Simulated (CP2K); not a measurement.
# CH7IOSi2 (SMILES OC[SiH]([SiH3])I): AM1

What is the energy change on altering one bond length of CH7IOSi2 at AM1? 

Program for the calculation: CP2K 2026.2.

4 further runs of the same task are left out: 2 that didn't finish, 2 set aside as unsound or not needed.

## Step 1: The molecule

CH7IOSi2: 12 atoms, total charge 0, spin state singlet. SMILES: `OC[SiH]([SiH3])I`. The shape comes from a force field and isn't a relaxed structure. This is one conformer, not always the lowest.

Bond lengths: O1–C2 1.372 Å, C2–Si3 1.843 Å, Si3–Si4 2.337 Å, Si3–I5 2.467 Å, O1–H6 1.010 Å, C2–H7 1.078 Å, C2–H8 1.081 Å, Si3–H9 1.446 Å, Si4–H10 1.514 Å, Si4–H11 1.535 Å, Si4–H12 1.432 Å. Some angles: O1–C2–Si3 116.3°, C2–Si3–Si4 110.2°, C2–Si3–I5 108.5°, Si4–Si3–I5 108.4°, O1–C2–H7 107.4°, O1–C2–H8 108.1°, Si3–C2–H7 107.3°, Si3–C2–H8 108.5°, C2–O1–H6 112.1°, C2–Si3–H9 113.7°.

## Step 2: Energy and forces at AM1

gas.inp reads:

```
&GLOBAL
  PROJECT_NAME gas
  RUN_TYPE ENERGY_FORCE
  PRINT_LEVEL MEDIUM
&END GLOBAL

&FORCE_EVAL
  METHOD QS
  &DFT
    CHARGE 0
    MULTIPLICITY 1
    &QS
      METHOD AM1
      EPS_DEFAULT 1.0E-10
      &SE
        &COULOMB
          CUTOFF [angstrom] 50
          RC_RANGE [angstrom] 0
        &END COULOMB
        &EXCHANGE
          CUTOFF [angstrom] 50
          RC_RANGE [angstrom] 0
        &END EXCHANGE
      &END SE
    &END QS
    &POISSON
      PERIODIC NONE
      POISSON_SOLVER ANALYTIC
    &END POISSON
    &SCF
      SCF_GUESS ATOMIC
      EPS_SCF 1.0E-06
      MAX_SCF 30
      &OT ON
        MINIMIZER DIIS
        PRECONDITIONER FULL_SINGLE_INVERSE
      &END OT
      &OUTER_SCF
        EPS_SCF 1.0E-06
        MAX_SCF 10
      &END OUTER_SCF
    &END SCF
    &PRINT
      &MOMENTS
        PERIODIC F
        REFERENCE COM
        MAX_MOMENT 1
      &END MOMENTS
      &MO_CUBES
        NLUMO 1
        NHOMO -1
        WRITE_CUBE F
      &END MO_CUBES
      &HIRSHFELD OFF
      &END HIRSHFELD
    &END PRINT
  &END DFT
  &SUBSYS
    &CELL
      ABC [angstrom] 12.8 13.2 12
      PERIODIC NONE
    &END CELL
    &COORD
      UNIT bohr
      O     -3.8208373     2.6586557    -1.7353355
      C     -2.5741849     0.7186628    -0.5504772
      Si     0.8876044     0.6508217    -0.9274776
      Si     2.5989403    -2.7572994     1.2999426
      I      2.6439158     4.5946801     0.8331802
      H     -3.3584213     4.3607320    -1.0064681
      H     -3.3007846    -1.0263103    -1.3093912
      H     -3.0084440     0.8076689     1.4433728
      H      1.7054778     0.5461309    -3.5324650
      H      1.3987753    -5.1546060     0.3000885
      H      1.6739194    -2.6027198     4.0455257
      H      5.2993590    -2.9007296     1.2035666
    &END COORD
    &TOPOLOGY
      &CENTER_COORDINATES
      &END CENTER_COORDINATES
    &END TOPOLOGY
  &END SUBSYS
  &PRINT
    &FORCES ON
    &END FORCES
  &END PRINT
&END FORCE_EVAL
```

The run is started by

```sh
$ OMP_NUM_THREADS=1 cp2k.psmp gas.inp > gas.out
```

What it wrote:

```text
CP2K| version string:                                       CP2K version 2026.2
[...]
 GLOBAL| Method name                                                        CP2K
[...]
 GLOBAL| Run type                                                   ENERGY_FORCE
[...]
                             - Atoms:                                         12
[...]
                             - Spherical basis functions:                     27
[...]
 Number of electrons:                                                         32
[...]
     1 OT DIIS     0.80E-01    0.0     0.27421036       -33.9991312657 -3.40E+01
[...]
    19 OT DIIS     0.80E-01    0.0     0.00000099       -38.9397338257 -5.48E-10
  *** SCF run converged in    19 steps ***
  Core-core repulsion energy [eV]:                           2092.85101864477701
  Core Hamiltonian energy [eV]:                             -1693.15673688185302
  Two-electron integral energy [eV]:                        -2918.59665233166106
  Electronic energy [eV]:                                   -3152.45506304768378
  Total energy [eV]:                                        -1059.60404440290677
  Atomic reference energy [eV]:                              1057.87377225903674
  Heat of formation [kcal/mol]:                               -39.90102669727295
[...]
 SE_DIPOLE| Moment [Debye]         -0.22919428       1.22838632      -0.60550497
 SE_DIPOLE| Derivative [a.u.]       0.00000000       0.00000000       0.00000000
 *** WARNING in qs_scf_post_se.F:140 :: Printing of MO cube files not ***
 *** implemented for Semi-Empirical method.                           ***
 ENERGY| Total FORCE_EVAL ( QS ) energy [hartree]            -38.939733825806215
 FORCES| Atomic forces [hartree/bohr]
 FORCES|   Atom     x               y               z               |f|
 FORCES|      1 -2.17065030E-02  5.43127907E-02 -2.40183617E-02   6.32292117E-02
 FORCES|      2  3.04261101E-02  6.63874137E-03  1.16115843E-02   3.32362746E-02
 FORCES|      3  8.36294823E-03  1.74418332E-02  8.68488699E-04   1.93626114E-02
 FORCES|      4 -2.15482285E-02 -2.46995911E-02  2.41344648E-02   4.07046477E-02
 FORCES|      5  9.68495828E-04 -1.64199955E-03 -7.08134064E-05   1.90765858E-03
 FORCES|      6 -1.78305936E-03 -3.27601731E-02 -6.24673366E-03   3.33980527E-02
 FORCES|      7 -1.68033464E-02 -2.58519411E-02 -1.49206908E-02   3.42535009E-02
 FORCES|      8 -5.68567430E-03 -4.61931880E-03  3.41199524E-02   3.48975092E-02
 FORCES|      9  1.14704884E-03 -1.68196302E-03 -8.71025984E-03   8.94501801E-03
 FORCES|     10  7.70239419E-03  1.24243999E-02  3.48934702E-03   1.50289099E-02
 FORCES|     11  8.05574314E-03  4.50900268E-04 -1.93153513E-02   2.09327758E-02
 FORCES|     12  1.08640712E-02 -1.36787037E-05 -9.41626495E-04   1.09048105E-02
 FORCES| Sum    -8.50014503E-16  4.57966998E-16  2.49800181E-16
[...]
```

Wall time 1.2 s (1 thread of Intel Xeon 6975P-C (Granite Rapids), shared host); peak memory 0.18 GiB.

## Step 3: The distorted shape at the same level

mol.inp reads:

```
&GLOBAL
  PROJECT_NAME mol
  RUN_TYPE ENERGY_FORCE
  PRINT_LEVEL MEDIUM
&END GLOBAL
&FORCE_EVAL
  METHOD QS
  &DFT
    CHARGE 0
    MULTIPLICITY 1
    &QS
      METHOD AM1
      EPS_DEFAULT 1.0E-10
      &SE
        &COULOMB
          CUTOFF [angstrom] 50
          RC_RANGE [angstrom] 0
        &END COULOMB
        &EXCHANGE
          CUTOFF [angstrom] 50
          RC_RANGE [angstrom] 0
        &END EXCHANGE
      &END SE
    &END QS
    &POISSON
      PERIODIC NONE
      POISSON_SOLVER ANALYTIC
    &END POISSON
    &SCF
      SCF_GUESS ATOMIC
      EPS_SCF 1.0E-06
      MAX_SCF 30
      &OT ON
        MINIMIZER DIIS
        PRECONDITIONER FULL_SINGLE_INVERSE
      &END OT
      &OUTER_SCF
        EPS_SCF 1.0E-06
        MAX_SCF 10
      &END OUTER_SCF
    &END SCF
    &PRINT
      &MOMENTS
        PERIODIC F
        REFERENCE COM
        MAX_MOMENT 1
      &END MOMENTS
      &MO_CUBES
        NLUMO 1
        NHOMO -1
        WRITE_CUBE F
      &END MO_CUBES
      &HIRSHFELD OFF
      &END HIRSHFELD
    &END PRINT
  &END DFT
  &SUBSYS
    &CELL
      ABC [angstrom] 12.8 13 12
      PERIODIC NONE
    &END CELL
    &COORD
      UNIT bohr
      O     -3.6451759     3.0531096    -1.5592395
      C     -2.3985235     1.1131167    -0.3743812
      Si     1.0632657     1.0452755    -0.7513816
      Si     2.7746017    -2.3628455     1.4760386
      I      2.6439158     4.5946801     0.8331802
      H     -3.1827599     4.7551859    -0.8303721
      H     -3.1251232    -0.6318564    -1.1332952
      H     -2.8327826     1.2021228     1.6194688
      H      1.8811392     0.9405847    -3.3563690
      H      1.5744367    -4.7601521     0.4761845
      H      1.8495808    -2.2082659     4.2216217
      H      5.4750204    -2.5062757     1.3796626
    &END COORD
    &TOPOLOGY
      &CENTER_COORDINATES
      &END CENTER_COORDINATES
    &END TOPOLOGY
  &END SUBSYS
  &PRINT
    &FORCES ON
    &END FORCES
  &END PRINT
&END FORCE_EVAL
```

The run is started by

```sh
$ OMP_NUM_THREADS=1 cp2k.psmp -i mol.inp > mol.out 2>&1
```

What it wrote, cut to the lines that bear on the results:

```text
CP2K| version string:                                       CP2K version 2026.2
[...]
 GLOBAL| Method name                                                        CP2K
[...]
 GLOBAL| Run type                                                   ENERGY_FORCE
[...]
                             - Atoms:                                         12
[...]
                             - Spherical basis functions:                     27
[...]
 Number of electrons:                                                         32
[...]
     1 OT DIIS     0.80E-01    0.0     0.27427228       -33.9387352205 -3.39E+01
[...]
    20 OT DIIS     0.80E-01    0.0     0.00000076       -38.9243315088 -1.79E-10
  *** SCF run converged in    20 steps ***
  Core-core repulsion energy [eV]:                           2132.77386577496372
  Core Hamiltonian energy [eV]:                             -1691.07669769298241
  Two-electron integral energy [eV]:                        -3001.76418825581732
  Electronic energy [eV]:                                   -3191.95879182089129
  Total energy [eV]:                                        -1059.18492604592757
  Atomic reference energy [eV]:                              1057.87377225903674
  Heat of formation [kcal/mol]:                               -30.23592701316034
[...]
 SE_DIPOLE| Moment [Debye]         -0.45458231       0.82110832      -0.79002426
 SE_DIPOLE| Derivative [a.u.]       0.00000000       0.00000000       0.00000000
 *** WARNING in qs_scf_post_se.F:140 :: Printing of MO cube files not ***
 *** implemented for Semi-Empirical method.                           ***
 ENERGY| Total FORCE_EVAL ( QS ) energy [hartree]            -38.924331508858465
[...]
```

Wall time 1.2 s (1 thread of Intel Xeon 6975P-C (Granite Rapids), shared host); peak memory 0.19 GiB.

## Step 4: Outcome

Level: AM1.

| quantity | value |
| --- | --- |
| first shape: total energy | -38.93973 Eh |
| first shape: dipole moment | 1.39 D |
| first shape: heat of formation at this unrelaxed shape | -39.9 kcal/mol |
| first shape: largest force on an atom | 3.251 eV/Å |
| distorted shape: total energy | -38.92433 Eh |
| distorted shape: dipole moment | 1.23 D |
| distorted shape: heat of formation at this unrelaxed shape | -30.2 kcal/mol |
| distorted shape: largest force on an atom | 3.629 eV/Å |
| energy change with the Si3–I5 bond shortened from 2.467 to 2.220 Å | 0.419 eV |

**Reading.** With the Si3–I5 bond shortened from 2.467 to 2.220 Å the energy rises by 0.42 eV (9.7 kcal/mol). The first shape isn't relaxed at this level, so the change isn't measured from a minimum. The largest force (first shape) is 3.25 eV/Å: the shape isn't a stationary point for this species at this level.
